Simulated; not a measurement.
**H7NO2Si2: molecular dynamics**

Purpose: to follow the molecule's vibrations and see whether its bonds hold. The start is relaxed first. Runs: 250 steps of 0.5 fs under a Nosé-Hoover thermostat at 50 K; 250 steps of 0.5 fs under a Langevin thermostat at 1000 K. SMILES of the start: N[Si@H](O)O[SiH3].

Program: an electronic-structure code. Level of theory: RKS PBE-D4/6-31G. These are calculated values, not measurements.

**1. The structure to begin with**

Bond lengths: Si1–N2 1.820 Å, N2–H3 1.060 Å, N2–H4 1.060 Å, Si1–O5 1.680 Å, O5–H6 1.010 Å, Si1–O7 1.679 Å, O7–Si8 1.680 Å, Si8–H9 1.460 Å, Si8–H10 1.460 Å, Si8–H11 1.460 Å, Si1–H12 1.459 Å. Angles (14 of 17 angles, heavy atoms first): N2–Si1–O5 109.4°, N2–Si1–O7 109.5°, O5–Si1–O7 109.5°, Si1–O7–Si8 125.0°, Si1–N2–H3 120.0°, Si1–N2–H4 120.0°, N2–Si1–H12 109.5°, O5–Si1–H12 109.5°, O7–Si1–H12 109.5°, Si1–O5–H6 109.5°, O7–Si8–H9 109.5°, O7–Si8–H10 109.5°, O7–Si8–H11 109.5°, H3–N2–H4 120.0°.

As a file:

```xyz
12

Si    0.0000    0.0000    0.0000
N     0.0000    0.0000    1.8200
H    -0.8770   -0.2713    2.3500
H     0.8770    0.2713    2.3500
O     1.5842    0.0000   -0.5594
H     1.9006   -0.9521   -0.6761
O    -0.7913    1.3709   -0.5594
Si   -2.4002    1.4263   -1.0396
H    -3.2124    0.6421   -0.1138
H    -2.8620    2.8114   -1.0378
H    -2.5267    0.8736   -2.3850
H    -0.6877   -1.1914   -0.4862
```

**2. Relaxing the start**

Input file input.yaml:

```yaml
crystal:
  periodic: [false, false, false]
  atoms:
    - { symbol: Si, position_ang: [0.0, 0.0, 0.0] }
    - { symbol: "N", position_ang: [0.0, 0.0, 1.82] }
    - { symbol: H, position_ang: [-0.877, -0.2713, 2.35] }
    - { symbol: H, position_ang: [0.877, 0.2713, 2.35] }
    - { symbol: O, position_ang: [1.5842, 0.0, -0.5594] }
    - { symbol: H, position_ang: [1.9006, -0.9521, -0.6761] }
    - { symbol: O, position_ang: [-0.7913, 1.3709, -0.5594] }
    - { symbol: Si, position_ang: [-2.4002, 1.4263, -1.0396] }
    - { symbol: H, position_ang: [-3.2124, 0.6421, -0.1138] }
    - { symbol: H, position_ang: [-2.862, 2.8114, -1.0378] }
    - { symbol: H, position_ang: [-2.5267, 0.8736, -2.385] }
    - { symbol: H, position_ang: [-0.6877, -1.1914, -0.4862] }
basis:
  gaussian: { orbitals: "6-31G" }
hamiltonian:
  xc: pbe
  dispersion: d4
relax:
  f_tol: 0.02
  max_steps: 40
```

Started as:

```
$ dft run input.yaml --threads 1 --pin off --max-ram 2048MiB --backend cpu --events-out ev --progress --plain --runs-dir out
```

Log, shortened:

```text
Warning: RAYON_NUM_THREADS=1 ignored (pool sized by the plan → 1); use --threads N
[...]
Functional definition: PBE
[...]
856 factors; integrals over basis functions are off by at most 1.7e-4 eV
[...]
mean field -21436.53027602 eV, -787.7779574416 hartree, gradient 1.3e-5 eV, S^2 0.000000; 0 other end points of the search recorded, 0 dependent functions left out
[...]
reference -21436.53031807 eV, -787.7779589868 hartree; 29, 29 occupied and 38, 38 virtual orbitals, 856 factors
relax step   1: F+E_penalty+E_count = -21436.78696236 eV  Δ(F+E_penalty+E_count) = +0.000e0 eV  max|allowed force component| = 3.098e0 eV/Å  Δτ_max = 0.0000 Å  (26 SCF iters, accepted)
[...]
relax step   4: F+E_penalty+E_count = -21437.41463627 eV  Δ(F+E_penalty+E_count) = -4.249e-2 eV  max|allowed force component| = 1.564e-1 eV/Å  Δτ_max = 0.2000 Å  (27 SCF iters, accepted)
[...]
relax step   7: F+E_penalty+E_count = -21437.51419963 eV  Δ(F+E_penalty+E_count) = -2.058e-2 eV  max|allowed force component| = 1.914e-1 eV/Å  Δτ_max = 0.2000 Å  (27 SCF iters, accepted)
[...]
relax step  10: F+E_penalty+E_count = -21437.55421557 eV  Δ(F+E_penalty+E_count) = -2.312e-2 eV  max|allowed force component| = 1.315e-1 eV/Å  Δτ_max = 0.1633 Å  (27 SCF iters, accepted)
[...]
relax step  11: F+E_penalty+E_count = -21437.56384340 eV  Δ(F+E_penalty+E_count) = -9.628e-3 eV  max|allowed force component| = 2.648e-1 eV/Å  Δτ_max = 0.1951 Å  (28 SCF iters, accepted)
[...]
relax step  12: F+E_penalty+E_count = -21437.57318524 eV  Δ(F+E_penalty+E_count) = -9.342e-3 eV  max|allowed force component| = 1.872e-1 eV/Å  Δτ_max = 0.0635 Å  (29 SCF iters, accepted)
[...]
856 factors; integrals over basis functions are off by at most 1.8e-4 eV
[...]
```

**3. The log goes on: start relaxed**

Output, continued, shortened:

```text
mean field -21437.32457246 eV, -787.8071472973 hartree, gradient 1.4e-5 eV, S^2 0.000000; 0 other end points of the search recorded, 0 dependent functions left out
[...]
reference -21437.32461610 eV, -787.8071489011 hartree; 29, 29 occupied and 38, 38 virtual orbitals, 856 factors
relax step  13: F+E_penalty+E_count = -21437.57984843 eV  Δ(F+E_penalty+E_count) = -6.663e-3 eV  max|allowed force component| = 1.821e-1 eV/Å  Δτ_max = 0.1361 Å  (28 SCF iters, accepted)
[...]
relax step  15: F+E_penalty+E_count = -21437.59371995 eV  Δ(F+E_penalty+E_count) = -5.495e-3 eV  max|allowed force component| = 1.696e-1 eV/Å  Δτ_max = 0.0688 Å  (27 SCF iters, accepted)
[...]
relax step  17: F+E_penalty+E_count = -21437.59972843 eV  Δ(F+E_penalty+E_count) = -2.880e-3 eV  max|allowed force component| = 1.189e-1 eV/Å  Δτ_max = 0.0435 Å  (29 SCF iters, accepted)
[...]
Atom 2 at     0.303645    -0.810879     2.639508 Å, force     0.000585    -0.000657     0.002396 eV/Å
Atom 3 at     0.529956     0.832522     2.229934 Å, force    -0.001457    -0.003554    -0.001487 eV/Å
Atom 4 at     0.744337     0.228337    -0.920936 Å, force     0.003245     0.003151    -0.009276 eV/Å
Atom 5 at     1.719471     0.183241    -0.821967 Å, force    -0.006675    -0.002523     0.008650 eV/Å
Atom 6 at    -1.784541     0.249060    -0.108612 Å, force    -0.003904     0.002636     0.001342 eV/Å
Atom 7 at    -2.376276     1.444426    -1.217495 Å, force     0.006348     0.012888    -0.005680 eV/Å
Atom 8 at    -3.849528     1.609229    -0.914058 Å, force     0.011764    -0.003550    -0.002149 eV/Å
Atom 9 at    -1.678381     2.779420    -1.025561 Å, force    -0.006653    -0.008939     0.004202 eV/Å
Atom 10 at    -2.202702     1.003362    -2.657445 Å, force    -0.006230    -0.004965     0.005376 eV/Å
Atom 11 at    -0.437199    -1.964704     0.253988 Å, force    -0.000001     0.003313    -0.000213 eV/Å
Dipole moment:     0.425058     0.014110     0.378696 e Å
```

Wall time 77 s (1 thread of Arm Neoverse V2, shared host); peak memory 0.14 GiB.

Step by step:

```
step  energy from step 1 (eV)  largest force component (eV/Å)
   1                   0.0000                          3.0980
   2                  -0.4478                          1.5062
   3                  -0.5852                          0.2746
   4                  -0.6277                          0.1564
   5                  -0.6498                          0.5990
   6                  -0.7067                          0.1673
   7                  -0.7272                          0.1914
   8                  -0.7354                          0.2659
   9                  -0.7441                          0.5066
  10                  -0.7673                          0.1315
  11                  -0.7769                          0.2648
  12                  -0.7862                          0.1872
  13                  -0.7929                          0.1821
  14                  -0.8013                          0.2751
  15                  -0.8068                          0.1696
  16                  -0.8099                          0.1661
  17                  -0.8128                          0.1189
  18                  -0.8153                          0.0320
  19                  -0.8159                          0.0275
  20                  -0.8162                          0.0240
  21                  -0.8163                          0.0129
```

Step 1 is the start.

After: Bond lengths: Si1–N2 1.753 Å, N2–H3 1.017 Å, N2–H4 1.017 Å, Si1–O5 1.742 Å, O5–H6 0.981 Å, Si1–O7 1.709 Å, O7–Si8 1.735 Å, Si8–H9 1.513 Å, Si8–H10 1.519 Å, Si8–H11 1.516 Å, Si1–H12 1.508 Å. Angles (14 of 17 angles, heavy atoms first): N2–Si1–O5 110.8°, N2–Si1–O7 116.0°, O5–Si1–O7 100.6°, Si1–O7–Si8 137.7°, Si1–N2–H3 120.9°, Si1–N2–H4 123.5°, N2–Si1–H12 105.4°, O5–Si1–H12 115.7°, O7–Si1–H12 108.7°, Si1–O5–H6 120.0°, O7–Si8–H9 106.2°, O7–Si8–H10 111.6°, O7–Si8–H11 111.6°, H3–N2–H4 114.4°.

**4. Run 1**

250 steps of 0.5 fs under a Nosé-Hoover thermostat at 50 K, from the relaxed start.

Input file input.yaml:

```yaml
crystal:
  periodic: [false, false, false]
  atoms:
    - { symbol: Si, position_ang: [-0.287102, -0.464852, 0.300365] }
    - { symbol: "N", position_ang: [0.322819, -0.108363, 1.904979] }
    - { symbol: H, position_ang: [0.303645, -0.810879, 2.639508] }
    - { symbol: H, position_ang: [0.529956, 0.832522, 2.229934] }
    - { symbol: O, position_ang: [0.744337, 0.228337, -0.920936] }
    - { symbol: H, position_ang: [1.719471, 0.183241, -0.821967] }
    - { symbol: O, position_ang: [-1.784541, 0.24906, -0.108612] }
    - { symbol: Si, position_ang: [-2.376276, 1.444426, -1.217495] }
    - { symbol: H, position_ang: [-3.849528, 1.609229, -0.914058] }
    - { symbol: H, position_ang: [-1.678381, 2.77942, -1.025561] }
    - { symbol: H, position_ang: [-2.202702, 1.003362, -2.657445] }
    - { symbol: H, position_ang: [-0.437199, -1.964704, 0.253988] }
basis:
  gaussian: { orbitals: "6-31G" }
hamiltonian:
  xc: pbe
  dispersion: d4
md:
  timestep: 0.5
  n_steps: 250
  ensemble: nvt_nose_hoover
  temperature: 50.0
  initial_velocities: maxwell_boltzmann
  seed: 749196
  nose_hoover: { tau: 300.0, chain_length: 3 }
```

Started as:

```
$ dft run input.yaml --threads 1 --pin off --max-ram 2048MiB --backend cpu --events-out ev --progress --plain --runs-dir out
```

Log, shortened:

```text
Warning: RAYON_NUM_THREADS=1 ignored (pool sized by the plan → 1); use --threads N
[...]
Functional definition: PBE
[...]
855 factors; integrals over basis functions are off by at most 1.7e-4 eV
[...]
mean field -21437.34467801 eV, -787.8078861629 hartree, gradient 1.5e-5 eV, S^2 0.000000; 0 other end points of the search recorded, 0 dependent functions left out
[...]
reference -21437.34472127 eV, -787.8078877527 hartree; 29, 29 occupied and 38, 38 virtual orbitals, 855 factors
md step     0: t =     0.00 fs  T =    50.0 K  F+E_penalty+E_count = -21437.60322434 eV  E_kin = 0.064630 eV  conserved = -21437.53859434 eV  (26 SCF iters)
[...]
md step    18: t =     9.00 fs  T =    27.9 K  F+E_penalty+E_count = -21437.57453955 eV  E_kin = 0.036004 eV  conserved = -21437.53854172 eV  (22 SCF iters)
[...]
md step    36: t =    18.00 fs  T =    28.3 K  F+E_penalty+E_count = -21437.57510275 eV  E_kin = 0.036601 eV  conserved = -21437.53853868 eV  (22 SCF iters)
[...]
md step    54: t =    27.00 fs  T =    10.4 K  F+E_penalty+E_count = -21437.55187976 eV  E_kin = 0.013480 eV  conserved = -21437.53848026 eV  (22 SCF iters)
[...]
md step    72: t =    36.00 fs  T =    19.7 K  F+E_penalty+E_count = -21437.56380726 eV  E_kin = 0.025465 eV  conserved = -21437.53848625 eV  (22 SCF iters)
md step    73: t =    36.50 fs  T =    20.9 K  F+E_penalty+E_count = -21437.56544005 eV  E_kin = 0.027077 eV  conserved = -21437.53851232 eV  (27 SCF iters)
md step    74: t =    37.00 fs  T =    22.3 K  F+E_penalty+E_count = -21437.56717393 eV  E_kin = 0.028790 eV  conserved = -21437.53853932 eV  (22 SCF iters)
```

**5. The log goes on: dynamics from the start**

The log, continued, shortened:

```text
md step    75: t =    37.50 fs  T =    23.4 K  F+E_penalty+E_count = -21437.56858620 eV  E_kin = 0.030190 eV  conserved = -21437.53855732 eV  (22 SCF iters)
[...]
md step    99: t =    49.50 fs  T =    30.2 K  F+E_penalty+E_count = -21437.57719866 eV  E_kin = 0.039071 eV  conserved = -21437.53848166 eV  (22 SCF iters)
[...]
md step   123: t =    61.50 fs  T =    31.4 K  F+E_penalty+E_count = -21437.57845661 eV  E_kin = 0.040564 eV  conserved = -21437.53855560 eV  (28 SCF iters)
[...]
md step   147: t =    73.50 fs  T =    21.3 K  F+E_penalty+E_count = -21437.56503040 eV  E_kin = 0.027501 eV  conserved = -21437.53848758 eV  (22 SCF iters)
[...]
md step   171: t =    85.50 fs  T =    16.4 K  F+E_penalty+E_count = -21437.55856377 eV  E_kin = 0.021194 eV  conserved = -21437.53854124 eV  (22 SCF iters)
md step   172: t =    86.00 fs  T =    16.1 K  F+E_penalty+E_count = -21437.55821054 eV  E_kin = 0.020872 eV  conserved = -21437.53852020 eV  (22 SCF iters)
md step   173: t =    86.50 fs  T =    15.8 K  F+E_penalty+E_count = -21437.55779466 eV  E_kin = 0.020486 eV  conserved = -21437.53850009 eV  (22 SCF iters)
```

**6. More of the same log: dynamics from the start**

Output, continued, shortened:

```text
md step   174: t =    87.00 fs  T =    15.7 K  F+E_penalty+E_count = -21437.55763040 eV  E_kin = 0.020344 eV  conserved = -21437.53848849 eV  (28 SCF iters)
[...]
md step   193: t =    96.50 fs  T =    21.8 K  F+E_penalty+E_count = -21437.56524008 eV  E_kin = 0.028233 eV  conserved = -21437.53847814 eV  (21 SCF iters)
[...]
md step   212: t =   106.00 fs  T =    28.2 K  F+E_penalty+E_count = -21437.57305853 eV  E_kin = 0.036415 eV  conserved = -21437.53847455 eV  (21 SCF iters)
[...]
md step   231: t =   115.50 fs  T =    31.9 K  F+E_penalty+E_count = -21437.57740128 eV  E_kin = 0.041261 eV  conserved = -21437.53849132 eV  (22 SCF iters)
[...]
md step   249: t =   124.50 fs  T =    29.2 K  F+E_penalty+E_count = -21437.57338935 eV  E_kin = 0.037709 eV  conserved = -21437.53849262 eV  (22 SCF iters)
[...]
Atom 2 at     0.171462    -0.834947     2.649910 Å, force     0.086496     0.238496    -0.241549 eV/Å
Atom 3 at     0.575312     0.796474     2.307174 Å, force    -0.112818    -0.235441    -0.192877 eV/Å
Atom 4 at     0.816044     0.179965    -0.918993 Å, force     0.048658     0.051146     0.179934 eV/Å
Atom 5 at     1.779521     0.150885    -0.720011 Å, force    -0.046287     0.021166    -0.070687 eV/Å
Atom 6 at    -1.770360     0.249381    -0.165555 Å, force     0.364139    -0.196822     0.238617 eV/Å
Atom 7 at    -2.425535     1.456365    -1.206519 Å, force    -0.188994    -0.068587    -0.046190 eV/Å
Atom 8 at    -3.838640     1.710655    -0.735760 Å, force    -0.012057     0.078608     0.069592 eV/Å
Atom 9 at    -1.614016     2.728011    -1.144478 Å, force     0.025922     0.120406    -0.046530 eV/Å
Atom 10 at    -2.520215     0.944440    -2.624218 Å, force     0.096288     0.021603    -0.120465 eV/Å
Atom 11 at    -0.428941    -1.939730     0.295570 Å, force    -0.064108    -0.032957    -0.053881 eV/Å
Dipole moment:     0.376435     0.079848     0.430088 e Å
```

Wall time 13 min (1 thread of Arm Neoverse V2, shared host); peak memory 0.12 GiB.

**7. What the atoms did**

The trajectory, every 13 steps (energies from step 0):

```
time (fs)  T (K)  potential energy change (meV/atom)  conserved energy change (meV/atom)
      0.0     50                                 0.0                                0.00
      6.5     32                                 2.0                                0.01
     13.0     25                                 2.7                                0.01
     19.5     27                                 2.5                                0.00
     26.0     11                                 4.2                                0.01
     32.5     19                                 3.3                                0.00
     39.0     24                                 2.8                                0.01
     45.5     25                                 2.7                                0.01
     52.0     36                                 1.6                                0.00
     58.5     30                                 2.2                                0.01
     65.0     28                                 2.4                                0.01
     71.5     26                                 2.7                                0.00
     78.0     16                                 3.8                                0.01
     84.5     16                                 3.8                                0.00
     91.0     19                                 3.4                                0.01
     97.5     22                                 3.2                                0.01
    104.0     28                                 2.5                                0.00
    110.5     34                                 1.9                                0.01
    117.0     32                                 2.1                                0.00
    123.5     29                                 2.5                                0.01
    125.0     30                                 2.4                                0.01
```

time (fs), T (K) and a bar:
```
      0.0         50 ##############################
      5.5         35 ##################
     11.0         24 ##########
     16.5         28 #############
     21.5         23 #########
     27.0         10 
     32.5         19 #######
     38.0         24 ##########
     43.5         23 #########
     49.0         30 ###############
     54.5         36 ####################
     60.0         30 ###############
     65.0         28 #############
     70.5         27 #############
     76.0         19 ######
     81.5         12 ##
     87.0         16 ####
     92.5         22 #########
     98.0         22 #########
    103.5         28 #############
    108.5         34 ##################
    114.0         33 #################
    119.5         27 #############
    125.0         30 ###############
```

[end of part 1 of 2]
